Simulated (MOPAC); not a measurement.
**PM6-D3 run of Ge2H6Se (SMILES [GeH3][Se][GeH3])**

Aim: the vertical ionisation energy of Ge2H6Se at PM6-D3, from 2 runs. 

Program for the calculation: MOPAC 23.2.5.

2 further runs of the same task are left out: 2 set aside as unsound or not needed.

## (1) The molecule

Ge2H6Se: 9 atoms, total charge 0, spin state singlet. SMILES: `[GeH3][Se][GeH3]`. The shape was relaxed beforehand at PM6-D3.

Bond lengths: Ge1–Se2 2.373 Å, Se2–Ge3 2.373 Å, Ge1–H4 1.528 Å, Ge1–H5 1.530 Å, Ge1–H6 1.528 Å, Ge3–H7 1.528 Å, Ge3–H8 1.528 Å, Ge3–H9 1.530 Å. Some angles: Ge1–Se2–Ge3 97.2°, Se2–Ge1–H4 109.6°, Se2–Ge1–H5 105.3°, Se2–Ge1–H6 109.6°, Se2–Ge3–H7 109.6°, Se2–Ge3–H8 109.6°, Se2–Ge3–H9 105.3°, H4–Ge1–H5 110.6°, H4–Ge1–H6 111.1°, H5–Ge1–H6 110.6°.

## (2) The harmonic vibrations at PM6-D3

Input file run.mop:

```
PM6-D3 THERMO(298,398,100) FORCE AUX(PRECISION=9) THREADS=1

[GeH3][Se][GeH3]
Ge 0.650419 1 0.390895 1 -1.614838 1
Se 1.450177 1 -0.597693 1 0.389276 1
Ge -0.565389 1 -0.428318 1 1.631137 1
H -0.490080 1 -0.453429 1 -2.182453 1
H 1.846395 1 0.391131 1 -2.569341 1
H 0.187917 1 1.820021 1 -1.332957 1
H -1.665892 1 -1.227489 1 0.933987 1
H -0.959117 1 1.041804 1 1.770831 1
H -0.247034 1 -1.032360 1 3.000514 1
```

Run with:

```
$ mopac run.mop
```

run.out:

```text
MOPAC v23.2.5
PM6-D3 CALCULATION RESULTS
[...]
           Empirical Formula: H6 Ge2 Se  =     9 atoms
      MOLECULAR POINT GROUP   :   C2v
[...]
 DIPOLE           X         Y         Z       TOTAL
 POINT-CHG.    -1.036     1.176    -0.001     1.568
 HYBRID         0.102    -0.116    -0.001     0.154
 SUM           -0.935     1.061    -0.002     1.414
          GRADIENT NORM =   0.01875
[...]
          ZERO POINT ENERGY      30.717 KCAL/MOL
[...]
 FREQUENCY            97.41         Ge1 -- Ge3         +22.1% (273.0%)    100.0%
[...]
 FREQUENCY           110.20         Ge3 -- H 9         +17.5% (237.2%)      0.0%
[...]
 FREQUENCY          2245.41         Ge3 -- H 8         +25.0% ( 50.8%)     99.7%
[...]
 FREQUENCY          2247.52         Ge3 -- H 9         +33.2% ( 58.4%)     99.9%
[...]
 FREQUENCY          2346.99         Ge1 -- H 5         +16.8% ( 39.6%)     99.7%
[...]
 FREQUENCY          2349.40         Ge3 -- H 9         +16.9% ( 39.6%)     99.7%
[...]
   TEMP. (K)   PARTITION FUNCTION   H.O.F.    ENTHALPY  HEAT CAPACITY ENTROPY
                                   KCAL/MOL   CAL/MOLE    CAL/K/MOL  CAL/K/MOL
 298.00  VIB.     0.3837D+02                  2671.0930    17.9204    16.2114
         ROT.     0.2522D+06                   888.2803     2.9808    27.6976
         INT.     0.9677D+07                  3559.3733    20.9012    43.9090
         TRA.     0.3376D+28                  1480.4672     4.9680    42.2010
         TOT.                      -26.930    5039.8405    25.8692    86.1099
 298.00  VIB.     0.3837D+02                  2671.0930    17.9204    16.2114
         ROT.     0.2522D+06                   888.2803     2.9808    27.6976
[...]
           FORCE CONSTANT IN CARTESIAN COORDINATES (Millidynes/A)
    ATOM   CHEMICAL       X               Y               Z
   NUMBER   SYMBOL  FORCE CONSTANT  FORCE CONSTANT  FORCE CONSTANT
      1      Ge        3.541768        4.178870        4.059565
      2      Se        3.159623        3.129280        0.205725
      3      Ge        4.139642        3.580996        4.059565
      4       H        0.556848        0.817573        2.152829
      5       H        0.434315        2.850720        0.232841
      6       H        0.556846        0.817580        2.152823
      7       H        0.707078        0.667343        2.152828
      8       H        0.707076        0.667350        2.152824
      9       H        2.992264        0.292771        0.232841
[...]
 * JOB ENDED NORMALLY *
[...]
```

Wall time 0.1 s (1 thread of Arm Neoverse V2, shared host).

## (3) The doublet cation: a single-point energy at PM6-D3

Input file run.mop:

```
UHF DOUBLET 1SCF DISP CHARGE=1 PM6-D3 THREADS=1 AUX(PRECISION=6)


Ge     0.650419 1     0.390895 1    -1.614838 1
Se     1.450177 1    -0.597693 1     0.389276 1
Ge    -0.565389 1    -0.428318 1     1.631137 1
H     -0.490080 1    -0.453429 1    -2.182453 1
H      1.846395 1     0.391131 1    -2.569341 1
H      0.187917 1     1.820021 1    -1.332957 1
H     -1.665892 1    -1.227489 1     0.933987 1
H     -0.959117 1     1.041804 1     1.770831 1
H     -0.247034 1    -1.032360 1     3.000514 1
```

Run with:

```
$ mopac run.mop
```

run.out (excerpt; [...] marks lines left out):

```text
MOPAC v23.2.5
PM6-D3 CALCULATION RESULTS
[...]
           Empirical Formula: H6 Ge2 Se  =     9 atoms
      MOLECULAR POINT GROUP   :   C2v
[...]
     SCF FIELD WAS ACHIEVED
[...]
                              SUM =        167.96650 KCAL/MOL = FINAL HEAT OF FORMATION
          TOTAL ENERGY            =       -376.40747 EV
          ELECTRONIC ENERGY       =      -1111.68112 EV
          CORE-CORE REPULSION     =        735.27365 EV
          COSMO AREA              =        145.24 SQUARE ANGSTROMS
          COSMO VOLUME            =        144.54 CUBIC ANGSTROMS
          IONIZATION POTENTIAL    =         15.261923 EV
          ALPHA SOMO LUMO (EV)    =        -15.262 -6.701
          BETA  SOMO LUMO (EV)    =        -15.586 -8.112
          NO. OF ALPHA ELECTRONS  =         10
          NO. OF BETA  ELECTRONS  =          9
          MOLECULAR WEIGHT        =        230.1874         POINT GROUP:  C2v
[...]
              NET ATOMIC CHARGES AND DIPOLE CONTRIBUTIONS
  ATOM NO.   TYPE          CHARGE      No. of ELECS.   s-Pop       p-Pop
    1         Ge          -0.189611        4.1896     1.21896     2.97065
    2         Se           0.504563        5.4954     1.99745     3.49798
    3         Ge          -0.189618        4.1896     1.21896     2.97066
    4          H           0.145473        0.8545     0.85453
    5          H           0.146837        0.8532     0.85316
    6          H           0.145022        0.8550     0.85498
    7          H           0.145287        0.8547     0.85471
    8          H           0.145211        0.8548     0.85479
    9          H           0.146836        0.8532     0.85316
 DIPOLE           X         Y         Z       TOTAL
 POINT-CHG.     0.032    -0.016     0.008     0.036
 HYBRID         0.345    -0.142     0.093     0.385
 SUM            0.377    -0.158     0.101     0.421
[...]
                    (S**2)  =    0.766663
[...]
 * JOB ENDED NORMALLY *
[...]
```

Wall time 0.04 s (1 thread of Arm Neoverse V2, shared host).

## (4) Outcome

At PM6-D3:

```
                                          quantity           value
                  run 2, PM6-D3: heat of formation  -26.9 kcal/mol
         run 2, PM6-D3: lowest harmonic wavenumber         97 cm⁻¹
        run 2, PM6-D3: highest harmonic wavenumber       2349 cm⁻¹
                  run 2, PM6-D3: zero-point energy    128.5 kJ/mol
                      doublet cation: total energy    -13.83272 Eh
        doublet cation: HOMO energy (over α and β)       -15.26 eV
        doublet cation: LUMO energy (over α and β)        -8.11 eV
                 doublet cation: dispersion energy    -8.02 kJ/mol
                 doublet cation: heat of formation  168.0 kcal/mol
                              doublet cation: ⟨S²⟩           0.767
vertical ionisation energy (to the doublet cation)        8.452 eV
```

**Reading.** The vertical ionisation energy comes to 8.45 eV (195 kcal/mol). All 21 modes (run 2, PM6-D3) are real, so the shape is a minimum at this level.
